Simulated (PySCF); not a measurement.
# Ways to converge the SCF of GeB (quartet), part 3 of 3

PySCF 2.14.0; each run moves one setting of the base script, with the edits that it forces. Earlier steps stand in the parts before.

### 5 Convergence threshold 1e-13 hartree

Variant 3 changes convergence threshold: default → 1e-13 hartree.

The input, input.py:

```python
from pyscf import gto, scf, mcscf, mrpt

mol = gto.M(
    atom='Ge 0 0 0; B 0 0 1.975',
    basis='jorge-dzp',
    charge=0,
    spin=3,
    verbose=4,
)
mf = scf.ROHF(mol)
mf.conv_tol = 1e-13
mf.kernel()
mc = mcscf.CASSCF(mf, 4, 3)
mc.kernel()
mc.analyze()
mrpt.NEVPT(mc).kernel()
mf.dip_moment()
print('orbital energies (hartree):', mf.mo_energy[..., max(0, mol.nelec[1]-3):mol.nelec[0]+3].round(4))
```

On the command line:

```console
$ OMP_NUM_THREADS=1 python input.py
```

The program printed:

```text
[lines on the frontier levels of each cycle are left out]
PySCF version 2.14.0

[INPUT] verbose = 4
[INPUT] num. atoms = 2
[INPUT] num. electrons = 37
[INPUT] charge = 0
[INPUT] spin (= nelec alpha-beta = 2S) = 3
[INPUT] symmetry False subgroup None
[INPUT] Mole.unit = angstrom
[INPUT] Symbol           X                Y                Z      unit          X                Y                Z       unit  Magmom
[INPUT]  1 Ge     0.000000000000   0.000000000000   0.000000000000 AA    0.000000000000   0.000000000000   0.000000000000 Bohr   0.0
[INPUT]  2 B      0.000000000000   0.000000000000   1.975000000000 AA    0.000000000000   0.000000000000   3.732209096016 Bohr   0.0

nuclear repulsion = 42.8700525302278
number of shells = 24
number of NR pGTOs = 112
number of NR cGTOs = 58
basis = jorge-dzp
ecp = {}

******** <class 'pyscf.scf.rohf.ROHF'> ********
method = ROHF
initial guess = minao
damping factor = 0
level_shift factor = 0
DIIS = <class 'pyscf.scf.diis.CDIIS'>
diis_start_cycle = 1
diis_space = 8
diis_damp = 0
SCF conv_tol = 1e-13
SCF conv_tol_grad = None
SCF max_cycles = 50
direct_scf = True
direct_scf_tol = 1e-13
num. doubly occ = 17  num. singly occ = 3
Set gradient conv threshold to 3.16228e-07
init E= -2096.96753359122
cycle= 1 E= -2099.80791615974  delta_E= -2.84  |g|= 0.81  |ddm|=  1.3
cycle= 2 E= -2099.8322038408  delta_E= -0.0243  |g|= 0.282  |ddm|= 0.397
cycle= 3 E= -2099.83970201914  delta_E= -0.0075  |g|= 0.0798  |ddm|= 0.159
cycle= 4 E= -2099.84234514809  delta_E= -0.00264  |g|= 0.0224  |ddm|= 0.103
cycle= 5 E= -2099.8452746129  delta_E= -0.00293  |g|= 0.0157  |ddm|= 0.137
cycle= 6 E= -2099.84654448107  delta_E= -0.00127  |g|= 0.0133  |ddm|= 0.0849
cycle= 7 E= -2099.84693677879  delta_E= -0.000392  |g|= 0.00858  |ddm|= 0.0368
cycle= 8 E= -2099.84732401024  delta_E= -0.000387  |g|= 0.00439  |ddm|= 0.0638
cycle= 9 E= -2099.84738533609  delta_E= -6.13e-05  |g|= 0.00208  |ddm|= 0.031
cycle= 10 E= -2099.84739129621  delta_E= -5.96e-06  |g|= 0.000427  |ddm|= 0.0116
[... 12 lines of further cycles left out ...]
cycle= 23 E= -2099.84739150635  delta_E= 2.27e-12  |g|= 3.7e-09  |ddm|= 1.05e-08
cycle= 24 E= -2099.84739150635  delta_E= -4.09e-12  |g|= 5.45e-09  |ddm|= 2.52e-08
cycle= 25 E= -2099.84739150635  delta_E= 1.82e-12  |g|= 2.48e-09  |ddm|= 2.89e-08
cycle= 26 E= -2099.84739150635  delta_E= -1.36e-12  |g|= 2.13e-09  |ddm|= 3.63e-09
cycle= 27 E= -2099.84739150635  delta_E= 3.18e-12  |g|= 2.02e-09  |ddm|= 1.01e-09
cycle= 28 E= -2099.84739150635  delta_E= -9.09e-13  |g|= 1.96e-09  |ddm|= 3.72e-10
cycle= 29 E= -2099.84739150635  delta_E= 1.36e-12  |g|= 1.75e-09  |ddm|= 1.73e-09
cycle= 30 E= -2099.84739150635  delta_E= -3.64e-12  |g|= 1.74e-09  |ddm|= 9.41e-10
cycle= 31 E= -2099.84739150635  delta_E= -4.55e-13  |g|= 1.9e-09  |ddm|= 8.82e-10
cycle= 32 E= -2099.84739150635  delta_E=    0  |g|= 1.92e-09  |ddm|= 8.96e-10
Extra cycle  E= -2099.84739150635  delta_E= 1.36e-12  |g|= 1.27e-09  |ddm|= 5.72e-09
converged SCF energy = -2099.84739150635

******** <class 'pyscf.mcscf.mc1step.CASSCF'> ********
CAS (3e+0e, 4o), ncore = 17, nvir = 37
max_cycle_macro = 50
max_cycle_micro = 4
conv_tol = 1e-07
conv_tol_grad = None
orbital rotation max_stepsize = 0.02
orbital rotation threshold for CI restart = 0.01
augmented hessian ah_max_cycle = 30
augmented hessian ah_conv_tol = 1e-12
augmented hessian ah_linear dependence = 1e-14
augmented hessian ah_level shift = 1e-08
augmented hessian ah_start_tol = 2.5
augmented hessian ah_start_cycle = 3
augmented hessian ah_grad_trust_region = 3
kf_trust_region = 3
kf_interval = 4
ci_response_space = 4
ci_grad_trust_region = 3
with_dep4 0
natorb = False
canonicalization = True
sorting_mo_energy = False
ao2mo_level = 2
internal_rotation = False
******** <class 'pyscf.fci.direct_spin1.FCISolver'> ********
max. cycles = 50
conv_tol = 1e-08
davidson only = False
linear dependence = 1e-12
level shift = 0.001
max iter space = 12
nroots = 1
pspace_size = 400
spin = None
CASCI E = -2099.84739150635  S^2 = 3.7500000
Set conv_tol_grad to 0.000316228
macro iter   1 (  1 JK    1 micro), CASSCF E = -2099.84739150635  dE =  0.00000000e+00  S^2 = 3.7500000
               |grad[o]|=1.58e-09  |grad[c]|=8.24e-14  |ddm|=    0  |maxRot[o]|=    0
1-step CASSCF converged in   1 macro (  1 JK   1 micro) steps
CASSCF canonicalization
Density matrix diagonal elements [1.00000000e+00 1.00000000e+00 1.00000000e+00 7.33536075e-18]
CASSCF energy = -2099.84739150635
CASCI E = -2099.84739150635  E(CI) = -1.86123656463496  S^2 = 3.7500000
Natural occ [ 1.00000000e+00  1.00000000e+00  1.00000000e+00 -8.91359975e-30]
Natural orbital (expansion on meta-Lowdin AOs) in CAS space
               #1        #2        #3        #4
0 Ge 1s          0.00000  -0.00000   0.00006   0.00000
0 Ge 2s         -0.00000   0.00000  -0.00023   0.00000
0 Ge 3s         -0.00000   0.00000  -0.00144  -0.00000
0 Ge 4s          0.00000  -0.00000   0.05607   0.00000
0 Ge 5s         -0.00000   0.00000  -0.05514  -0.00000
0 Ge 6s          0.00000   0.00000   0.00761   0.00000
0 Ge 7s         -0.00000  -0.00000  -0.02136  -0.00000
0 Ge 8s          0.00000   0.00000   0.01322   0.00000
0 Ge 2px         0.00044   0.00043  -0.00000   0.00010
0 Ge 2py        -0.00043   0.00044  -0.00000   0.00029
0 Ge 2pz         0.00000  -0.00000   0.00001   0.00000
0 Ge 3px         0.00303   0.00295  -0.00000   0.00111
0 Ge 3py        -0.00295   0.00303   0.00000   0.00342
0 Ge 3pz        -0.00000  -0.00000  -0.00269  -0.00000
0 Ge 4px        -0.51814  -0.50470   0.00000  -0.20413
0 Ge 4py         0.50470  -0.51814  -0.00000  -0.62807
0 Ge 4pz         0.00000  -0.00000   0.29594  -0.00000
0 Ge 5px         0.01589   0.01548   0.00000   0.03584
0 Ge 5py        -0.01548   0.01589   0.00000   0.11027
0 Ge 5pz         0.00000   0.00000   0.01801   0.00000
0 Ge 6px         0.00016   0.00016   0.00000   0.00536
0 Ge 6py        -0.00016   0.00016  -0.00000   0.01648
0 Ge 6pz         0.00000   0.00000   0.00357   0.00000
0 Ge 7px         0.00603   0.00588   0.00000   0.01030
0 Ge 7py        -0.00588   0.00603   0.00000   0.03169
0 Ge 7pz         0.00000   0.00000   0.00594   0.00000
0 Ge 3dxy       -0.00000   0.00000  -0.00000   0.00000
0 Ge 3dyz        0.00459  -0.00471   0.00000   0.00748
0 Ge 3dz^2       0.00000   0.00000   0.00228  -0.00000
0 Ge 3dxz       -0.00471  -0.00459   0.00000   0.00243
0 Ge 3dx2-y2    -0.00000   0.00000   0.00000   0.00000
0 Ge 4dxy        0.00000   0.00000  -0.00000  -0.00000
0 Ge 4dyz       -0.01525   0.01566   0.00000  -0.02007
0 Ge 4dz^2      -0.00000   0.00000  -0.01256  -0.00000
0 Ge 4dxz        0.01566   0.01525  -0.00000  -0.00652
0 Ge 4dx2-y2    -0.00000   0.00000   0.00000   0.00000
0 Ge 4f-3        0.00000  -0.00000  -0.00000  -0.00000
[... 159 lines left out ...]
pop of  0 Ge 2s           0.00000
pop of  0 Ge 3s           0.00000
pop of  0 Ge 4s           0.00314
pop of  0 Ge 5s           0.00304
pop of  0 Ge 6s           0.00006
pop of  0 Ge 7s           0.00046
pop of  0 Ge 8s           0.00017
pop of  0 Ge 2px          0.00000
pop of  0 Ge 2py          0.00000
pop of  0 Ge 2pz          0.00000
pop of  0 Ge 3px          0.00002
pop of  0 Ge 3py          0.00002
pop of  0 Ge 3pz          0.00001
pop of  0 Ge 4px          0.52319
pop of  0 Ge 4py          0.52319
pop of  0 Ge 4pz          0.08758
pop of  0 Ge 5px          0.00049
pop of  0 Ge 5py          0.00049
pop of  0 Ge 5pz          0.00032
pop of  0 Ge 6px          0.00000
pop of  0 Ge 6py          0.00000
pop of  0 Ge 6pz          0.00001
pop of  0 Ge 7px          0.00007
pop of  0 Ge 7py          0.00007
pop of  0 Ge 7pz          0.00004
pop of  0 Ge 3dxy         0.00000
pop of  0 Ge 3dyz         0.00004
pop of  0 Ge 3dz^2        0.00001
pop of  0 Ge 3dxz         0.00004
pop of  0 Ge 3dx2-y2      0.00000
pop of  0 Ge 4dxy         0.00000
pop of  0 Ge 4dyz         0.00048
pop of  0 Ge 4dz^2        0.00016
pop of  0 Ge 4dxz         0.00048
pop of  0 Ge 4dx2-y2      0.00000
pop of  0 Ge 4f-3         0.00000
pop of  0 Ge 4f-2        -0.00000
pop of  0 Ge 4f-1         0.00000
pop of  0 Ge 4f+0         0.00000
pop of  0 Ge 4f+1         0.00000
pop of  0 Ge 4f+2        -0.00000
pop of  0 Ge 4f+3         0.00000
pop of  1 B 1s            0.00004
pop of  1 B 2s            0.28382
pop of  1 B 3s            0.00211
pop of  1 B 4s            0.00001
pop of  1 B 2px           0.46932
pop of  1 B 2py           0.46932
pop of  1 B 2pz           0.61849
pop of  1 B 3px           0.00459
pop of  1 B 3py           0.00459
pop of  1 B 3pz           0.00015
pop of  1 B 3dxy         -0.00000
pop of  1 B 3dyz          0.00180
pop of  1 B 3dz^2         0.00039
pop of  1 B 3dxz          0.00180
pop of  1 B 3dx2-y2       0.00000
 ** Mulliken atomic charges  **
charge of    0Ge =     30.85642
charge of    1B =      3.14358
spop of 0 Ge 1s         0.00000
spop of 0 Ge 2s         0.00000
spop of 0 Ge 3s         0.00000
spop of 0 Ge 4s         0.00314
spop of 0 Ge 5s         0.00304
spop of 0 Ge 6s         0.00006
spop of 0 Ge 7s         0.00046
spop of 0 Ge 8s         0.00017
spop of 0 Ge 2px        0.00000
spop of 0 Ge 2py        0.00000
spop of 0 Ge 2pz        0.00000
spop of 0 Ge 3px        0.00002
spop of 0 Ge 3py        0.00002
spop of 0 Ge 3pz        0.00001
spop of 0 Ge 4px        0.52319
spop of 0 Ge 4py        0.52319
spop of 0 Ge 4pz        0.08758
spop of 0 Ge 5px        0.00049
spop of 0 Ge 5py        0.00049
spop of 0 Ge 5pz        0.00032
spop of 0 Ge 6px        0.00000
spop of 0 Ge 6py        0.00000
spop of 0 Ge 6pz        0.00001
spop of 0 Ge 7px        0.00007
spop of 0 Ge 7py        0.00007
spop of 0 Ge 7pz        0.00004
spop of 0 Ge 3dxy       0.00000
spop of 0 Ge 3dyz       0.00004
spop of 0 Ge 3dz^2      0.00001
spop of 0 Ge 3dxz       0.00004
spop of 0 Ge 3dx2-y2    0.00000
spop of 0 Ge 4dxy       0.00000
spop of 0 Ge 4dyz       0.00048
spop of 0 Ge 4dz^2      0.00016
spop of 0 Ge 4dxz       0.00048
spop of 0 Ge 4dx2-y2    0.00000
spop of 0 Ge 4f-3       0.00000
spop of 0 Ge 4f-2      -0.00000
spop of 0 Ge 4f-1       0.00000
spop of 0 Ge 4f+0       0.00000
spop of 0 Ge 4f+1       0.00000
spop of 0 Ge 4f+2      -0.00000
spop of 0 Ge 4f+3       0.00000
spop of 1 B 1s          0.00004
spop of 1 B 2s          0.28382
spop of 1 B 3s          0.00211
spop of 1 B 4s          0.00001
spop of 1 B 2px         0.46932
spop of 1 B 2py         0.46932
spop of 1 B 2pz         0.61849
spop of 1 B 3px         0.00459
spop of 1 B 3py         0.00459
spop of 1 B 3pz         0.00015
spop of 1 B 3dxy       -0.00000
spop of 1 B 3dyz        0.00180
spop of 1 B 3dz^2       0.00039
spop of 1 B 3dxz        0.00180
spop of 1 B 3dx2-y2     0.00000
Mulliken atomic spins:
spin of  0Ge =      1.14358
spin of  1B =      1.85642

******** <class 'pyscf.mrpt.nevpt2.NEVPT'> ********
NEVPT2 (3e+0e, 4o), ncore = 17, nvir = 37
root = 0

WARN: Active orbitals [3] (occs = [-8.91359975e-30]) are canonicalized with external orbitals

Natural occ [ 1.00000000e+00  1.00000000e+00  1.00000000e+00 -8.91359975e-30]
Natural orbital (expansion on meta-Lowdin AOs) in CAS space
               #1        #2        #3        #4
0 Ge 1s          0.00000  -0.00000   0.00006  -0.00000
0 Ge 2s         -0.00000   0.00000  -0.00023   0.00000
0 Ge 3s         -0.00000   0.00000  -0.00144  -0.00000
0 Ge 4s          0.00000  -0.00000   0.05607   0.00000
0 Ge 5s         -0.00000   0.00000  -0.05514  -0.00000
0 Ge 6s          0.00000   0.00000   0.00761  -0.00000
0 Ge 7s         -0.00000  -0.00000  -0.02136   0.00000
0 Ge 8s          0.00000   0.00000   0.01322  -0.00000
0 Ge 2px         0.00044   0.00043  -0.00000   0.00010
0 Ge 2py        -0.00043   0.00044  -0.00000   0.00029
0 Ge 2pz         0.00000  -0.00000   0.00001   0.00000
0 Ge 3px         0.00303   0.00295  -0.00000   0.00111
0 Ge 3py        -0.00295   0.00303   0.00000   0.00342
0 Ge 3pz        -0.00000  -0.00000  -0.00269  -0.00000
0 Ge 4px        -0.51814  -0.50470   0.00000  -0.20411
0 Ge 4py         0.50470  -0.51814  -0.00000  -0.62808
0 Ge 4pz         0.00000  -0.00000   0.29594  -0.00000
0 Ge 5px         0.01589   0.01548   0.00000   0.03584
0 Ge 5py        -0.01548   0.01589   0.00000   0.11027
0 Ge 5pz         0.00000   0.00000   0.01801   0.00000
0 Ge 6px         0.00016   0.00016   0.00000   0.00536
0 Ge 6py        -0.00016   0.00016  -0.00000   0.01648
0 Ge 6pz         0.00000   0.00000   0.00357   0.00000
0 Ge 7px         0.00603   0.00588   0.00000   0.01030
0 Ge 7py        -0.00588   0.00603   0.00000   0.03169
0 Ge 7pz         0.00000   0.00000   0.00594   0.00000
0 Ge 3dxy       -0.00000   0.00000  -0.00000   0.00000
0 Ge 3dyz        0.00459  -0.00471   0.00000   0.00748
0 Ge 3dz^2       0.00000   0.00000   0.00228  -0.00000
0 Ge 3dxz       -0.00471  -0.00459   0.00000   0.00243
0 Ge 3dx2-y2    -0.00000   0.00000   0.00000   0.00000
0 Ge 4dxy        0.00000   0.00000  -0.00000  -0.00000
0 Ge 4dyz       -0.01525   0.01566   0.00000  -0.02007
0 Ge 4dz^2      -0.00000   0.00000  -0.01256  -0.00000
0 Ge 4dxz        0.01566   0.01525  -0.00000  -0.00652
0 Ge 4dx2-y2    -0.00000   0.00000   0.00000  -0.00000
0 Ge 4f-3        0.00000  -0.00000  -0.00000  -0.00000
0 Ge 4f-2        0.00000   0.00000  -0.00000   0.00000
0 Ge 4f-1       -0.00040   0.00041   0.00000  -0.00043
0 Ge 4f+0       -0.00000  -0.00000  -0.00047   0.00000
0 Ge 4f+1        0.00041   0.00040  -0.00000  -0.00014
0 Ge 4f+2       -0.00000   0.00000   0.00000  -0.00000
0 Ge 4f+3        0.00000   0.00000   0.00000  -0.00000
1 B 1s          -0.00000   0.00000  -0.00609   0.00000
1 B 2s          -0.00000   0.00000  -0.53275   0.00000
1 B 3s          -0.00000  -0.00000  -0.04591   0.00000
1 B 4s           0.00000  -0.00000   0.00346   0.00000
1 B 2px          0.49074   0.47801  -0.00000  -0.20711
1 B 2py         -0.47801   0.49074   0.00000  -0.63730
1 B 2pz          0.00000  -0.00000   0.78644   0.00000
1 B 3px          0.04853   0.04728   0.00000  -0.09742
1 B 3py         -0.04728   0.04853   0.00000  -0.29977
1 B 3pz         -0.00000  -0.00000  -0.01215   0.00000
1 B 3dxy         0.00000   0.00000   0.00000   0.00000
1 B 3dyz         0.02962  -0.03041  -0.00000  -0.00851
1 B 3dz^2       -0.00000   0.00000  -0.01977   0.00000
1 B 3dxz        -0.03041  -0.02962   0.00000  -0.00276
1 B 3dx2-y2     -0.00000   0.00000   0.00000  -0.00000
<CAS-nat-orb|mo-hf>  18     20       1.00000000
<CAS-nat-orb|mo-hf>  19     19       1.00000000
<CAS-nat-orb|mo-hf>  20     18       1.00000000
<CAS-nat-orb|mo-hf>  21     21       1.00000000
Sr    (-1)',   E = -0.00713117787119
Si    (+1)',   E = -0.00346295660033
Sijrs (0)  ,   E = -0.57210409209623
Sijr  (+1) ,   E = -0.01969033931352
Srsi  (-1) ,   E = -0.03316649421876
Srs   (-2) ,   E = -0.00730707941224
Sij   (+2) ,   E = -0.00303721051447
Sir   (0)' ,   E = -0.02300665458950
Nevpt2 Energy = -0.668906004616226
Dipole moment(X, Y, Z, Debye): -0.00000,  0.00000, -0.21071
orbital energies (hartree): [-1.625  -0.6804 -0.4095 -0.1547 -0.1427 -0.1427  0.0944  0.0944  0.2209]
```

Wall time 2.5 s (1 thread of Intel Xeon Platinum 8259CL at 2.50GHz, shared host).

Outcome: E(SCF) = -2099.847392 Eh (no change), 32 cycles, E(CAS) − E(SCF) = 0.00000 Eh, NEVPT2 = -0.66891 Eh, μ = 0.21 D (of the SCF density).

Natural occupations of the active orbitals: 1.00, 1.00, 1.00, 0.00. All lie within 0.1 of a whole number.

### 6 All runs together

What follows sums up all 3 parts.

```csv
run,E(SCF) (hartree),from base (eV),cycles,SCF dipole (D),after the SCF
base,-2099.847392,0,14,0.21,"NEVPT2 correlation -18.202 eV (from the SCF energy, the CASSCF gain included)"
smearing width 0.01 hartree (poor choice),-2099.658924,not comparable,11,0.25,n/a
second-order solver on,-2099.847392,0.0000,4 macro,0.21,"NEVPT2 correlation -18.202 eV (from the SCF energy, the CASSCF gain included)"
convergence threshold 1e-13 hartree,-2099.847392,0.0000,32,0.21,"NEVPT2 correlation -18.202 eV (from the SCF energy, the CASSCF gain included)"
```

Wall time on 1 thread of Intel Xeon Platinum 8259CL at 2.50GHz, shared host, start-up included: base 2.6 s; smearing width 0.01 hartree (poor choice) 1.6 s; second-order solver on 3.1 s; convergence threshold 1e-13 hartree 2.5 s.

Distance from each run's final energy (log10 hartree) by cycle:

```csv
run,cycle 1,cycle 2,cycle 3,cycle 5,cycle 8,cycle 12
base,-1.4,-1.8,-2.1,-2.7,-4.2,-8.5
smearing width 0.01 hartree (poor choice),-1.3,-1.8,-2.2,-3.4,-7.4,done
second-order solver on,-2.3,-3.8,< -11,done,done,done
convergence threshold 1e-13 hartree,-1.4,-1.8,-2.1,-2.7,-4.2,-8.5
```

What this shows: The SCF energy stays the same, to the digits that matter, with second-order solver on or convergence threshold 1e-13 hartree. Rows marked «poor choice» come from settings spoiled on purpose.
